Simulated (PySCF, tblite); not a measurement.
# C₅H₇F₃O: a rotation path, then NMR shifts on frames, part 2 of 2

tblite 0.8.0 and PySCF 2.14.0. Atoms count from 0. The steps go on from the part before.

## (5) NMR shieldings: image 5, PBE0/pcSseg-1

The job: settings as JSON, then the geometry in Å.

```
{"job": {"kind": "nmr", "xc": "PBE0", "basis": "pcSseg-1", "pop": false}, "charge": 0, "multiplicity": 1}
F      0.813300    -0.595600    -2.076500
C      1.383000     0.023800    -1.025000
F      2.650000    -0.466200    -0.957400
C      0.663900    -0.233600     0.312700
C     -0.399200    -1.349700     0.240600
O     -1.679800    -0.723600     0.339300
C     -1.543700     0.632500     0.252800
F     -1.615700     1.048000    -1.072500
C     -0.154500     0.973000     0.789200
H      1.461000     1.093200    -1.274100
H      1.446700    -0.491000     1.028500
H     -0.314100    -2.042000     1.082400
H     -0.346600    -1.914700    -0.692900
H     -2.383800     1.122600     0.756500
H     -0.191300     1.005700     1.877000
H      0.202800     1.926500     0.408000
```

With the program's defaults for keys left out, this is: GIAO PBE0/pcSseg-1 NMR shielding, non-relativistic, gas phase.

Standard output:

```text
coarse grid: 14120 points
cycle   1  E = -568.6221841891  dE =  1.372e+00  |g| = 9.354e-01  |ddm| = 3.449e+00
cycle   2  E = -568.4850857984  dE =  1.371e-01  |g| = 1.346e+00  |ddm| = 1.347e+00
cycle   3  E = -568.7661570010  dE = -2.811e-01  |g| = 7.617e-02  |ddm| = 8.360e-01
cycle   4  E = -568.7669949056  dE = -8.379e-04  |g| = 4.295e-02  |ddm| = 8.322e-02
cycle   5  E = -568.7673829467  dE = -3.880e-04  |g| = 8.155e-03  |ddm| = 3.836e-02
cycle   6  E = -568.7673913336  dE = -8.387e-06  |g| = 4.005e-03  |ddm| = 7.378e-03
cycle   7  E = -568.7673940981  dE = -2.764e-06  |g| = 3.157e-04  |ddm| = 2.720e-03
final grid: 139664 points
cycle   8  E = -568.8516176686  dE = -5.557e-05  |g| = 1.232e-02  |ddm| = 3.211e-02
cycle   9  E = -568.8515886367  dE =  2.903e-05  |g| = 1.798e-02  |ddm| = 1.961e-02
cycle  10  E = -568.8516463608  dE = -5.772e-05  |g| = 1.109e-03  |ddm| = 1.162e-02
cycle  11  E = -568.8516465874  dE = -2.266e-07  |g| = 3.512e-04  |ddm| = 1.115e-03
cycle  12  E = -568.8516466062  dE = -1.879e-08  |g| = 1.404e-04  |ddm| = 3.162e-04
cycle  13  E = -568.8516466090  dE = -2.833e-09  |g| = 2.926e-05  |ddm| = 9.831e-05
cycle  14  E = -568.8516466092  dE = -1.339e-10  |g| = 5.976e-06  |ddm| = 2.662e-05
converged SCF energy = -568.8516466092

GIAO shielding tensors (ppm)
atom      isotropic    diamagn.    paramagn.     s11        s22        s33       span
  0 F      310.376     472.939    -162.563    222.158    319.988    388.982    166.824
  1 C       60.855     239.042    -178.186     46.088     64.967     71.512     25.424
  2 F      285.321     470.988    -185.668    180.207    327.330    348.425    168.219
  3 C      140.978     252.091    -111.113    129.069    133.179    160.687     31.618
  4 C      115.143     243.709    -128.567     66.624    105.143    173.660    107.036
  5 O      225.535     396.153    -170.618    170.628    198.622    307.355    136.727
  6 C       69.953     240.939    -170.986     44.967     73.908     90.985     46.019
  7 F      304.388     476.342    -171.954    200.553    337.336    375.274    174.721
  8 C      143.863     249.550    -105.686    121.487    146.448    163.654     42.167
  9 H       25.573      28.377      -2.804     22.995     25.669     28.054      5.058
 10 H       29.054      31.579      -2.524     24.534     27.922     34.707     10.172
 11 H       27.344      29.065      -1.721     22.066     26.398     33.568     11.503
 12 H       26.580      29.198      -2.618     22.579     26.478     30.683      8.104
 13 H       25.670      27.663      -1.993     21.965     24.463     30.581      8.616
 14 H       29.570      30.483      -0.913     25.144     27.029     36.538     11.393
 15 H       29.636      30.671      -1.035     26.424     27.259     35.226      8.802
```

It took 24 s on 1 thread of Arm Neoverse V1, shared host; peak memory 0.86 GiB.

Key values: δ C1 126.1, C6 117.0, C4 71.8, C3 45.9, H9 6.14, H13 6.05 ppm.

## (6) NMR shieldings: image 6, PBE0/pcSseg-1

The job: settings as JSON, then the geometry in Å.

```
{"job": {"kind": "nmr", "xc": "PBE0", "basis": "pcSseg-1", "pop": false}, "charge": 0, "multiplicity": 1}
F      0.670000    -0.080700    -2.063300
C      1.446000     0.018900    -0.968300
F      2.388600    -0.953500    -1.089900
C      0.673500    -0.182000     0.338000
C     -0.339000    -1.344500     0.239800
O     -1.640100    -0.790000     0.416900
C     -1.594600     0.568200     0.266800
F     -1.785700     0.926500    -1.058500
C     -0.201600     1.022000     0.709200
H      1.967000     0.989200    -1.009400
H      1.428800    -0.379700     1.101200
H     -0.197500    -2.083500     1.031700
H     -0.280400    -1.844600    -0.731600
H     -2.429900     1.023100     0.811300
H     -0.203400     1.177400     1.786800
H      0.090600     1.942000     0.208100
```

Level: GIAO PBE0/pcSseg-1 NMR shielding, non-relativistic, gas phase.

Standard output:

```text
coarse grid: 14120 points
cycle   1  E = -568.6234110279  dE =  1.378e+00  |g| = 9.347e-01  |ddm| = 3.466e+00
cycle   2  E = -568.4875362429  dE =  1.359e-01  |g| = 1.344e+00  |ddm| = 1.350e+00
cycle   3  E = -568.7674504841  dE = -2.799e-01  |g| = 7.562e-02  |ddm| = 8.361e-01
cycle   4  E = -568.7682760612  dE = -8.256e-04  |g| = 4.198e-02  |ddm| = 8.057e-02
cycle   5  E = -568.7686489145  dE = -3.729e-04  |g| = 8.068e-03  |ddm| = 3.718e-02
cycle   6  E = -568.7686574459  dE = -8.531e-06  |g| = 3.847e-03  |ddm| = 7.126e-03
cycle   7  E = -568.7686599680  dE = -2.522e-06  |g| = 3.261e-04  |ddm| = 2.576e-03
final grid: 139664 points
cycle   8  E = -568.8542151934  dE = -5.605e-05  |g| = 1.244e-02  |ddm| = 3.148e-02
cycle   9  E = -568.8541847977  dE =  3.040e-05  |g| = 1.826e-02  |ddm| = 1.973e-02
cycle  10  E = -568.8542444089  dE = -5.961e-05  |g| = 1.062e-03  |ddm| = 1.171e-02
cycle  11  E = -568.8542446204  dE = -2.115e-07  |g| = 3.650e-04  |ddm| = 1.118e-03
cycle  12  E = -568.8542446417  dE = -2.134e-08  |g| = 1.304e-04  |ddm| = 3.147e-04
cycle  13  E = -568.8542446441  dE = -2.394e-09  |g| = 2.864e-05  |ddm| = 9.059e-05
cycle  14  E = -568.8542446443  dE = -1.289e-10  |g| = 5.564e-06  |ddm| = 2.525e-05
converged SCF energy = -568.8542446443

GIAO shielding tensors (ppm)
atom      isotropic    diamagn.    paramagn.     s11        s22        s33       span
  0 F      318.845     474.451    -155.606    223.856    331.908    400.772    176.916
  1 C       63.440     238.495    -175.055     44.883     66.978     78.459     33.576
  2 F      297.192     471.957    -174.765    192.630    333.026    365.920    173.289
  3 C      141.791     252.231    -110.439    123.859    142.359    159.156     35.297
  4 C      115.648     243.994    -128.347     66.937    106.001    174.006    107.069
  5 O      223.284     395.869    -172.585    168.826    192.581    308.446    139.619
  6 C       70.186     240.386    -170.200     44.182     74.593     91.784     47.602
  7 F      301.275     475.601    -174.326    202.077    335.364    366.383    164.306
  8 C      146.765     249.610    -102.845    121.387    147.723    171.185     49.799
  9 H       25.490      28.041      -2.551     22.739     24.660     29.072      6.333
 10 H       29.131      31.756      -2.625     25.021     27.360     35.012      9.991
 11 H       27.284      29.056      -1.772     22.098     26.456     33.298     11.200
 12 H       26.777      29.151      -2.374     22.744     26.806     30.780      8.036
 13 H       25.632      27.570      -1.938     21.922     24.395     30.578      8.656
 14 H       29.559      30.502      -0.942     24.816     27.282     36.581     11.765
 15 H       29.718      30.570      -0.852     26.466     27.440     35.248      8.782
```

Wall time 24 s (1 thread of Arm Neoverse V1, shared host); peak memory 0.86 GiB.

This run: δ C1 123.5, C6 116.7, C4 71.3, C3 45.1, H9 6.23, H13 6.09 ppm.

## (7) Shielding tensors: image 8, PBE0/pcSseg-1

The job: settings as JSON, then the geometry in Å.

```
{"job": {"kind": "nmr", "xc": "PBE0", "basis": "pcSseg-1", "pop": false}, "charge": 0, "multiplicity": 1}
F      1.182800     0.102300    -1.992800
C      1.711200    -0.035600    -0.756100
F      2.471300    -1.157300    -0.790800
C      0.630300    -0.160600     0.308500
C     -0.382700    -1.281900     0.014100
O     -1.554700    -0.882900     0.707300
C     -1.685300     0.473700     0.555900
F     -2.411000     0.755100    -0.591400
C     -0.274900     1.077700     0.405200
H      2.385900     0.818700    -0.584400
H      1.130600    -0.352800     1.261400
H     -0.084300    -2.256500     0.395900
H     -0.580900    -1.347100    -1.062400
H     -2.281500     0.876800     1.382000
H     -0.021500     1.714500     1.249000
H     -0.243000     1.664900    -0.512800
```

Level: GIAO PBE0/pcSseg-1 NMR shielding, non-relativistic, gas phase.

Standard output:

```text
coarse grid: 14120 points
cycle   1  E = -568.6261967778  dE =  1.377e+00  |g| = 9.330e-01  |ddm| = 3.485e+00
cycle   2  E = -568.4895555688  dE =  1.366e-01  |g| = 1.343e+00  |ddm| = 1.362e+00
cycle   3  E = -568.7696939685  dE = -2.801e-01  |g| = 7.603e-02  |ddm| = 8.531e-01
cycle   4  E = -568.7705175146  dE = -8.235e-04  |g| = 4.260e-02  |ddm| = 8.122e-02
cycle   5  E = -568.7709014556  dE = -3.839e-04  |g| = 7.930e-03  |ddm| = 3.667e-02
cycle   6  E = -568.7709094578  dE = -8.002e-06  |g| = 3.834e-03  |ddm| = 6.762e-03
cycle   7  E = -568.7709119632  dE = -2.505e-06  |g| = 3.068e-04  |ddm| = 2.569e-03
final grid: 139664 points
cycle   8  E = -568.8559596612  dE = -5.332e-05  |g| = 1.233e-02  |ddm| = 2.931e-02
cycle   9  E = -568.8559295777  dE =  3.008e-05  |g| = 1.818e-02  |ddm| = 1.929e-02
cycle  10  E = -568.8559881335  dE = -5.856e-05  |g| = 1.012e-03  |ddm| = 1.150e-02
cycle  11  E = -568.8559883294  dE = -1.958e-07  |g| = 3.621e-04  |ddm| = 1.111e-03
cycle  12  E = -568.8559883509  dE = -2.158e-08  |g| = 1.276e-04  |ddm| = 3.145e-04
cycle  13  E = -568.8559883532  dE = -2.301e-09  |g| = 2.755e-05  |ddm| = 8.580e-05
cycle  14  E = -568.8559883533  dE = -1.155e-10  |g| = 6.317e-06  |ddm| = 2.394e-05
converged SCF energy = -568.8559883533

GIAO shielding tensors (ppm)
atom      isotropic    diamagn.    paramagn.     s11        s22        s33       span
  0 F      326.720     474.364    -147.644    229.746    343.609    406.805    177.059
  1 C       65.756     238.032    -172.276     44.281     68.094     84.894     40.613
  2 F      308.277     471.528    -163.251    205.176    332.293    387.363    182.187
  3 C      139.063     251.910    -112.848    112.463    142.852    161.873     49.410
  4 C      117.710     245.996    -128.286     72.676    110.671    169.781     97.105
  5 O      221.032     396.321    -175.289    156.213    207.035    299.847    143.634
  6 C       69.516     242.188    -172.672     38.958     74.186     95.404     56.447
  7 F      300.938     474.052    -173.115    199.976    335.281    367.556    167.580
  8 C      147.824     250.653    -102.830    118.298    149.686    175.487     57.189
  9 H       25.347      27.705      -2.358     22.510     24.250     29.281      6.771
 10 H       29.164      31.731      -2.568     25.396     27.359     34.737      9.341
 11 H       27.387      29.355      -1.968     22.420     27.153     32.587     10.167
 12 H       27.188      29.921      -2.733     22.557     27.401     31.606      9.049
 13 H       25.570      27.691      -2.121     22.147     24.273     30.290      8.143
 14 H       29.402      30.568      -1.167     24.999     27.684     35.523     10.524
 15 H       29.611      30.582      -0.971     25.917     28.909     34.006      8.089
```

Run time: 24 s. Hardware: 1 thread of Arm Neoverse V1, shared host; peak memory 0.86 GiB.

Key values: δ C1 121.2, C6 117.4, C4 69.2, C3 47.9, H9 6.37, H13 6.15 ppm.

## (8) Run by run: NMR shifts

Shifts (ppm) of some atoms, chosen among heavy atoms and hydrogens apart, with basis size and wall time:

```csv
frame,C1,H12,H15,F7,F0,F2,O5,functions,time
image 0,124.7,4.47,2.33,-133.9,-140.7,-141.4,111.7,188,24 s
image 2,125.3,4.84,2.19,-138.3,-135.1,-134.0,110.1,188,24 s
image 5,126.1,5.14,2.08,-133.4,-139.4,-114.4,110.5,188,24 s
image 6,123.5,4.94,2.00,-130.3,-147.9,-126.2,112.8,188,24 s
image 8,121.2,4.53,2.11,-130.0,-155.8,-137.3,115.0,188,24 s
```

## (9) What came out

This closing draws on all 2 parts.

| quantity | value |
| --- | --- |
| barrier | 0.184 eV (4.3 kcal/mol) at image 5 |
| end to end (GFN2-xTB) | 0.083 eV |
| 13C shifts against TMS (PBE0/pcSseg-1, image 0) | 124.7, 118.0, 73.2, 45.0, 38.9 ppm |
| 1H shifts against TMS (PBE0/pcSseg-1, image 0) | 6.19, 6.12, 4.49, 4.47, 2.58, 2.33, 2.02 ppm |
| 19F shifts against CFCl3 (PBE0/pcSseg-1, image 0) | -133.9, -140.7, -141.4 ppm |
| 17O shifts against H2O (PBE0/pcSseg-1, image 0) | 111.7 ppm |
| range of the shift of F2 | -141.4 to -114.4 ppm |

**Reading.** Along the band the dihedral turns by 115°, and the top (dihedral -107°) lies 4.3 kcal/mol above the start (GFN2-xTB, rough), so at room temperature this motion is fast. The top was not checked by a frequency run. Shifts at one fixed geometry are not the observed spectrum, which averages over the motion. In ppm, F2 moves most: its shift spreads over 27.0 ppm, from -141.4 (image 0) to -114.4 (image 5).
